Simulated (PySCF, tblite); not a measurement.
**C5H9BF2O: geometry, infrared bands and NMR shifts**

What infrared bands and NMR shifts should C5H9BF2O (`C=C(OC)[C@H](C)B(F)F`) show?

Programs: tblite 0.8.0 and PySCF 2.14.0, with density-fitted response routines of our own. Each step states its level of theory. These are calculated values for one molecule in the gas phase, unless marked as measured. Atoms are numbered from 0 throughout.

## 1. The molecule as given

18 atoms, charge 0, multiplicity 1; geometry from: force field or distance geometry start.

Bonds of the start (Å): C0–C1 1.33, C1–O2 1.43, O2–C3 1.42, C1–C4 1.52, C4–C5 1.52, C4–B6 1.60, B6–F7 1.45, B6–F8 1.44, C0–H9 1.07, C0–H10 1.09, C3–H11 1.12, C3–H12 1.09, C3–H13 1.10, C4–H14 1.12, C5–H15 1.12, C5–H16 1.12, C5–H17 1.11.

## 2. Relaxing the molecule with GFN2-xTB

Job settings and geometry (Å):

```
{"job": {"kind": "relax", "xc": "GFN2-xTB", "basis": "xTB"}, "charge": 0, "multiplicity": 1}
C      0.123100     1.234500    -1.394100
C      0.082100     0.364900    -0.388100
O      1.274100    -0.129200     0.221800
C      2.585700     0.254800    -0.169800
C     -1.237200    -0.149000     0.151200
C     -1.321900     0.012200     1.661900
B     -1.428200    -1.675000    -0.278600
F     -0.493900    -2.679300     0.193000
F     -2.525400    -2.063700    -1.126700
H      1.039500     1.615300    -1.789800
H     -0.804600     1.591800    -1.848800
H      3.309200    -0.293400     0.483500
H      2.768300    -0.032000    -1.209200
H      2.734000     1.338900    -0.025400
H     -2.083100     0.436700    -0.296400
H     -0.531800    -0.582100     2.187300
H     -1.186100     1.085000     1.942200
H     -2.312700    -0.324100     2.034200
```

Started as:

```console
$ OMP_NUM_THREADS=1 python probes_run.py task.json out
```

One launch serves the whole session: the jobs run in the order shown.

What it wrote:

```text
step      E/eV     max force
  0    -818.93539    3.780
  1    -819.43517    2.403
  2    -819.60811    2.643
  3    -819.68737    0.916
  4    -819.73729    0.395
  5    -819.76110    0.512
  6    -819.77237    0.400
  7    -819.78669    0.417
  8    -819.79944    0.342
  9    -819.80660    0.225
 10    -819.80972    0.122
 11    -819.81209    0.109
 12    -819.81406    0.141
 13    -819.81600    0.130
 14    -819.81766    0.108
 15    -819.81906    0.101
 16    -819.82020    0.097
 17    -819.82113    0.098
 18    -819.82189    0.076
 19    -819.82261    0.081
 20    -819.82339    0.073
 21    -819.82431    0.103
 22    -819.82526    0.107
 23    -819.82600    0.070
 24    -819.82643    0.048
 25    -819.82669    0.034
 26    -819.82690    0.037
 27    -819.82710    0.036
 28    -819.82729    0.034
 29    -819.82748    0.034
 30    -819.82766    0.034
 31    -819.82785    0.036
 32    -819.82805    0.035
 33    -819.82826    0.038
 34    -819.82849    0.033
 35    -819.82872    0.034
 36    -819.82895    0.037
 37    -819.82915    0.028
 38    -819.82927    0.025
 39    -819.82936    0.025
 40    -819.82944    0.025
 41    -819.82952    0.021
 42    -819.82959    0.018
 43    -819.82967    0.025
 44    -819.82979    0.031
 45    -819.82997    0.039
 46    -819.83018    0.037
 47    -819.83036    0.028
 48    -819.83051    0.033
 49    -819.83069    0.041
 50    -819.83100    0.058
 51    -819.83147    0.066
 52    -819.83205    0.071
 53    -819.83273    0.081
 54    -819.83366    0.095
 55    -819.83487    0.110
 56    -819.82145    0.909
 57    -819.83639    0.092
 58    -819.83711    0.072
 59    -819.83807    0.269
 60    -819.83893    0.056
 61    -819.83940    0.062
 62    -819.83741    0.575
 63    -819.84196    0.051
 64    -819.84297    0.039
 65    -819.84184    0.401
 66    -819.84431    0.036
 67    -819.84476    0.047
 68    -819.84526    0.184
 69    -819.84581    0.081
 70    -819.84642    0.049
 71    -819.84857    0.051
 72    -819.84867    0.259
 73    -819.85016    0.063
 74    -819.85082    0.067
 75    -819.84254    0.738
 76    -819.85278    0.064
 77    -819.85378    0.063
 78    -819.84825    0.655
 79    -819.85524    0.051
 80    -819.85598    0.055
 81    -819.85466    0.435
 82    -819.85725    0.081
 83    -819.85780    0.093
 84    -819.85853    0.310
 85    -819.85953    0.113
 86    -819.86009    0.074
 87    -819.86097    0.061
 88    -819.86124    0.070
 89    -819.86161    0.040
 90    -819.86209    0.059
 91    -819.86228    0.062
 92    -819.86252    0.040
 93    -819.86278    0.053
 94    -819.86303    0.060
 95    -819.86315    0.053
 96    -819.86333    0.036
 97    -819.86351    0.038
 98    -819.86370    0.034
 99    -819.86386    0.029
100    -819.86404    0.034
101    -819.86429    0.038
102    -819.86451    0.074
103    -819.86484    0.039
104    -819.86511    0.034
105    -819.86543    0.034
106    -819.86561    0.043
107    -819.86595    0.066
108    -819.86630    0.062
109    -819.86677    0.062
110    -819.86718    0.057
111    -819.86715    0.131
112    -819.86768    0.028
113    -819.86783    0.023
114    -819.86809    0.043
115    -819.86818    0.033
116    -819.86834    0.024
117    -819.86840    0.020
118    -819.86845    0.022
119    -819.86849    0.014
120    -819.86851    0.011
121    -819.86853    0.015
122    -819.86855    0.012
123    -819.86859    0.014
124    -819.86861    0.014
125    -819.86865    0.012
126    -819.86868    0.015
127    -819.86873    0.016
128    -819.86877    0.020
129    -819.86881    0.022
130    -819.86886    0.024
131    -819.86893    0.024
132    -819.86903    0.025
133    -819.86918    0.024
134    -819.86932    0.025
135    -819.86943    0.024
136    -819.86950    0.020
137    -819.86957    0.016
138    -819.86963    0.017
139    -819.86968    0.016
140    -819.86970    0.010
```

Step by step: (not every step is listed) (the energy doesn't fall at every step)

| step | energy from step 0 (eV) | largest force (eV/Å) |
| --- | --- | --- |
| 0 | 0.0000 | 3.7798 |
| 1 | -0.4998 | 2.4032 |
| 2 | -0.6727 | 2.6426 |
| 3 | -0.7520 | 0.9164 |
| 4 | -0.8019 | 0.3954 |
| 5 | -0.8257 | 0.5119 |
| 6 | -0.8370 | 0.3998 |
| 7 | -0.8513 | 0.4166 |
| 8 | -0.8641 | 0.3419 |
| 20 | -0.8880 | 0.0725 |
| 32 | -0.8927 | 0.0346 |
| 44 | -0.8944 | 0.0313 |
| 56 | -0.8861 | 0.9091 |
| 68 | -0.9099 | 0.1839 |
| 80 | -0.9206 | 0.0553 |
| 92 | -0.9271 | 0.0401 |
| 104 | -0.9297 | 0.0339 |
| 116 | -0.9330 | 0.0242 |
| 128 | -0.9334 | 0.0203 |
| 135 | -0.9340 | 0.0236 |
| 136 | -0.9341 | 0.0197 |
| 137 | -0.9342 | 0.0157 |
| 138 | -0.9342 | 0.0175 |
| 139 | -0.9343 | 0.0157 |
| 140 | -0.9343 | 0.0104 |

Close pairs (by a distance rule), those that changed most:

| bond | before (Å) | after (Å) | change (Å) |
| --- | --- | --- | --- |
| B6–F7 | 1.450 | 1.316 | -0.135 |
| B6–F8 | 1.440 | 1.317 | -0.123 |
| C1–O2 | 1.427 | 1.365 | -0.063 |
| C5–H15 | 1.120 | 1.086 | -0.033 |
| C3–H11 | 1.118 | 1.088 | -0.030 |
| C5–H16 | 1.117 | 1.087 | -0.030 |
| C4–H14 | 1.122 | 1.095 | -0.027 |
| C5–H17 | 1.111 | 1.087 | -0.024 |

The final coordinates are the input of the step that follows.

## 3. Harmonic vibrations with GFN2-xTB

Job settings and geometry (Å):

```
{"job": {"kind": "ir", "xc": "GFN2-xTB", "basis": "xTB"}, "charge": 0, "multiplicity": 1}
C      0.101379     1.418034    -1.239649
C      0.077679     0.385224    -0.408144
O      1.160704    -0.294402     0.068640
C      2.437781     0.132125    -0.338726
C     -1.195938    -0.210041     0.159149
C     -1.293081     0.095393     1.663277
B     -1.251695    -1.767734    -0.161916
F     -1.600304    -2.683359     0.716333
F     -0.989366    -2.252797    -1.357861
H      1.007183     1.834759    -1.638826
H     -0.813638     1.881291    -1.555496
H      3.145807    -0.539375     0.143575
H      2.549900     0.063430    -1.424780
H      2.632368     1.160661    -0.018748
H     -2.034228     0.280024    -0.347777
H     -0.430493    -0.315493     2.180081
H     -1.321742     1.169877     1.827997
H     -2.191076    -0.351302     2.081227
```

What it wrote:

```text
mode    cm-1     km/mol
  1      19.2      0.02
  2      35.8      0.16
  3      78.4      2.11
  4     131.6      4.47
  5     166.6      2.07
  6     194.3      0.42
  7     221.0      0.53
  8     232.8      0.13
  9     315.9      6.90
 10     349.1      1.55
 11     381.3     14.22
 12     421.4     23.63
 13     512.1     14.77
 14     610.3      1.02
 15     613.7     35.47
 16     695.3      9.21
 17     734.6     19.49
 18     826.6     33.92
 19     855.6     30.81
 20     938.0     28.30
 21     995.6      3.41
 22    1040.0     17.77
 23    1090.3     10.53
 24    1099.7     64.17
 25    1123.4      1.94
 26    1160.2     19.03
 27    1189.4     49.65
 28    1242.1    116.96
 29    1249.7     98.69
 30    1280.1    378.17
 31    1286.3    289.80
 32    1392.0      1.58
 33    1403.5      1.58
 34    1417.8      4.12
 35    1466.1      4.90
 36    1485.5      5.69
 37    1490.4      7.10
 38    1497.8      9.45
 39    1717.0    164.36
 40    2934.5     20.52
 41    2936.0     38.50
 42    2951.8     27.96
 43    3028.6     14.02
 44    3036.5     28.39
 45    3047.5     28.17
 46    3058.0     14.00
 47    3139.2     10.28
 48    3164.5     29.38
```

Which atoms move in the most intense modes:

| cm⁻¹ | km/mol | atoms |
| --- | --- | --- |
| 1100 | 64.2 | O2 32 %, C3 20 %, C4 12 % |
| 1189 | 49.6 | H14 41 %, C4 16 %, B6 12 % |
| 1242 | 117.0 | H14 23 %, C4 20 %, B6 19 %, C1 11 % |
| 1250 | 98.7 | C1 43 %, H14 28 % |
| 1280 | 378.2 | B6 60 %, F7 19 %, C4 12 % |
| 1286 | 289.8 | B6 49 %, H14 14 %, F8 14 %, C4 13 % |
| 1717 | 164.4 | C1 56 %, C0 37 % |
| 2936 | 38.5 | H13 66 %, H12 25 % |

## 4. NMR shieldings: PBE0/pcSseg-1

Same as in step 3 but for these lines:

```diff
@@ -1,2 +1,2 @@
-{"job": {"kind": "ir", "xc": "GFN2-xTB", "basis": "xTB"}, "charge": 0, "multiplicity": 1}
+{"job": {"kind": "nmr", "xc": "PBE0", "basis": "pcSseg-1"}, "charge": 0, "multiplicity": 1}
 C      0.101379     1.418034    -1.239649
```

With the program's defaults for keys left out, this is: GIAO PBE0/pcSseg-1 NMR shielding, non-relativistic, gas phase.

What it wrote:

```text
coarse grid: 15360 points
cycle   1  E = -495.0370585681  dE =  1.101e+00  |g| = 7.870e-01  |ddm| = 3.672e+00
cycle   2  E = -494.9668753007  dE =  7.018e-02  |g| = 1.060e+00  |ddm| = 1.125e+00
cycle   3  E = -495.1469747698  dE = -1.801e-01  |g| = 9.338e-02  |ddm| = 6.572e-01
cycle   4  E = -495.1485788422  dE = -1.604e-03  |g| = 3.630e-02  |ddm| = 9.052e-02
cycle   5  E = -495.1488504795  dE = -2.716e-04  |g| = 1.105e-02  |ddm| = 3.437e-02
cycle   6  E = -495.1488701533  dE = -1.967e-05  |g| = 4.494e-03  |ddm| = 1.220e-02
cycle   7  E = -495.1488743981  dE = -4.245e-06  |g| = 8.401e-04  |ddm| = 4.023e-03
final grid: 150016 points
cycle   8  E = -495.2222015199  dE = -7.602e-05  |g| = 1.158e-02  |ddm| = 3.382e-02
cycle   9  E = -495.2221800368  dE =  2.148e-05  |g| = 1.605e-02  |ddm| = 1.716e-02
cycle  10  E = -495.2222277688  dE = -4.773e-05  |g| = 1.937e-03  |ddm| = 1.052e-02
cycle  11  E = -495.2222285432  dE = -7.744e-07  |g| = 3.308e-04  |ddm| = 1.870e-03
cycle  12  E = -495.2222285605  dE = -1.726e-08  |g| = 1.992e-04  |ddm| = 4.075e-04
cycle  13  E = -495.2222285698  dE = -9.383e-09  |g| = 3.262e-05  |ddm| = 1.648e-04
cycle  14  E = -495.2222285701  dE = -2.375e-10  |g| = 8.210e-06  |ddm| = 3.391e-05
converged SCF energy = -495.2222285701

GIAO shielding tensors (ppm)
atom      isotropic    diamagn.    paramagn.     s11        s22        s33       span
  0 C      102.489     257.604    -155.115     20.039    121.408    166.018    145.979
  1 C       11.911     257.031    -245.120    -98.198     35.416     98.514    196.712
  2 O      212.699     402.904    -190.205     94.764    245.901    297.433    202.669
  3 C      130.420     245.064    -114.644     99.470    111.970    179.819     80.349
  4 C      152.854     252.113     -99.260    139.052    145.015    174.495     35.443
  5 C      169.709     246.812     -77.103    154.296    168.743    186.087     31.791
  6 B       72.867     193.257    -120.391     48.811     80.477     89.312     40.501
  7 F      239.569     466.878    -227.309     52.647    288.907    377.152    324.506
  8 F      241.975     469.733    -227.758     64.272    291.745    369.909    305.638
  9 H       27.858      32.548      -4.690     25.254     25.408     32.912      7.658
 10 H       27.556      32.942      -5.386     25.244     26.230     31.196      5.952
 11 H       27.639      28.961      -1.322     23.437     25.907     33.573     10.135
 12 H       28.124      29.833      -1.709     24.857     25.526     33.989      9.132
 13 H       28.221      30.007      -1.786     24.931     25.535     34.198      9.267
 14 H       29.678      32.800      -3.123     26.319     28.755     33.959      7.640
 15 H       30.126      31.085      -0.959     26.000     29.548     34.831      8.831
 16 H       30.660      30.122       0.538     26.382     28.850     36.749     10.367
 17 H       30.458      29.274       1.184     25.861     28.281     37.234     11.373
```

Wall time 1.9 min (1 thread of Intel Xeon at 2.50GHz, shared host); peak memory 0.87 GiB.

The references, computed at this level on geometries of the same kind, shield at (ppm): ¹H TMS 31.72, ¹³C TMS 186.9, ¹⁹F CFCl3 170.9, ¹⁷O H2O 336.1, ¹¹B BF3·OEt2 100.1. Their shielding less the atom's gives the shift. The references are single molecules in the gas phase, so shifts against H2O, NH3, PH3, H3PO4 or CFCl3 are not on the usual liquid scales and can be off by tens of ppm. Atoms listed in one row are averaged.

| atoms | environment | σ (ppm) | δ (ppm) | δ scaled to CDCl3 |
| --- | --- | --- | --- | --- |
| C1 | alkene carbon bearing oxygen | 11.9 | 175.0 | 168.9 |
| C0 | β carbon of an enol-ether or enamine type C=C | 102.5 | 84.4 | 80.5 |
| C3 | methyl carbon bonded to O | 130.4 | 56.5 | 53.2 |
| C4 | allylic sp3 CH bonded to B | 152.9 | 34.1 | 31.3 |
| C5 | methyl carbon | 169.7 | 17.2 | 14.9 |
| H10 | hydrogen on a β carbon of an enol-ether or enamine type C=C | 27.56 | 4.16 | 4.03 |
| H9 | hydrogen on a β carbon of an enol-ether or enamine type C=C | 27.86 | 3.86 | 3.74 |
| H11, H12, H13 | hydrogen on a methyl carbon bonded to O | 27.99 | 3.72 | 3.61 |
| H14 | hydrogen on an allylic sp3 CH bonded to B | 29.68 | 2.04 | 2.03 |
| H15, H16, H17 | hydrogen on a methyl carbon | 30.42 | 1.30 | 1.33 |
| O2 | ether oxygen | 212.7 | 123.4 | – |
| B6 | boron bonded to C, 2 F | 72.9 | 27.2 | – |
| F7, F8 | fluorine bonded to B | 240.8 | -69.8 | – |

The scaled column applies a straight-line fit of computed shieldings to shifts measured in CDCl3, and one for carbons that bear F (root-mean-square error 0.16 ppm for H, 1.9 ppm for C).

The run also stored atomic charges by several schemes (e):

| atoms | Mulliken | IAO | Hirshfeld | ESP fit |
| --- | --- | --- | --- | --- |
| C0 | -0.18 | -0.44 | -0.16 | -0.71 |
| C1 | 0.07 | 0.22 | 0.08 | 0.28 |
| O2 | -0.49 | -0.34 | -0.10 | -0.17 |
| C3 | -0.03 | -0.21 | -0.03 | -0.25 |
| C4 | -0.46 | -0.30 | -0.10 | -0.15 |
| C5 | -0.21 | -0.41 | -0.12 | -0.27 |
| B6 | 0.80 | 0.74 | 0.31 | 0.61 |
| F7, F8 | -0.28 | -0.31 | -0.14 | -0.27 |

Mayer bond orders: C0–C1 1.87, C1–O2 1.01, O2–C3 0.91, C1–C4 0.99, C4–C5 1.02, C4–B6 0.91, B6–F7 1.13, B6–F8 1.14.

## 5. Summary of results

```
                                                                 quantity                              value
                                strongest single infrared mode (GFN2-xTB)              1280 cm⁻¹, 378 km/mol
                                             zero-point energy (GFN2-xTB)                      86.1 kcal/mol
                                   ¹³C shifts against TMS (PBE0/pcSseg-1)  175.0, 84.4, 56.5, 34.1, 17.2 ppm
   ¹H shifts against TMS (PBE0/pcSseg-1, means over atoms taken as alike)   4.16, 3.86, 3.72, 2.04, 1.30 ppm
                                   ¹⁷O shifts against H2O (PBE0/pcSseg-1)                          123.4 ppm
                              ¹¹B shifts against BF3·OEt2 (PBE0/pcSseg-1)                           27.2 ppm
¹⁹F shifts against CFCl3 (PBE0/pcSseg-1, means over atoms taken as alike)                          -69.8 ppm
```

**Reading.** Over 140 steps the energy fell by 0.934 eV; of the close pairs, B6–F7 changed most, 1.450 to 1.316 Å. No mode is imaginary among the 48: a minimum at this level. The strongest single mode, at 1280 cm⁻¹, moves mainly B6. Unscaled tight-binding wavenumbers are off by several per cent, some by more. Its intensities can rank the bands wrongly. C1 (alkene carbon bearing oxygen) lies farthest downfield among carbon, at 175.0 ppm; an sp2 carbon further deshielded by the attached heteroatom. At PBE0/pcSseg-1: Shielding is most anisotropic at F7, F8 (span 315 ppm, paramagnetic term -228 ppm).
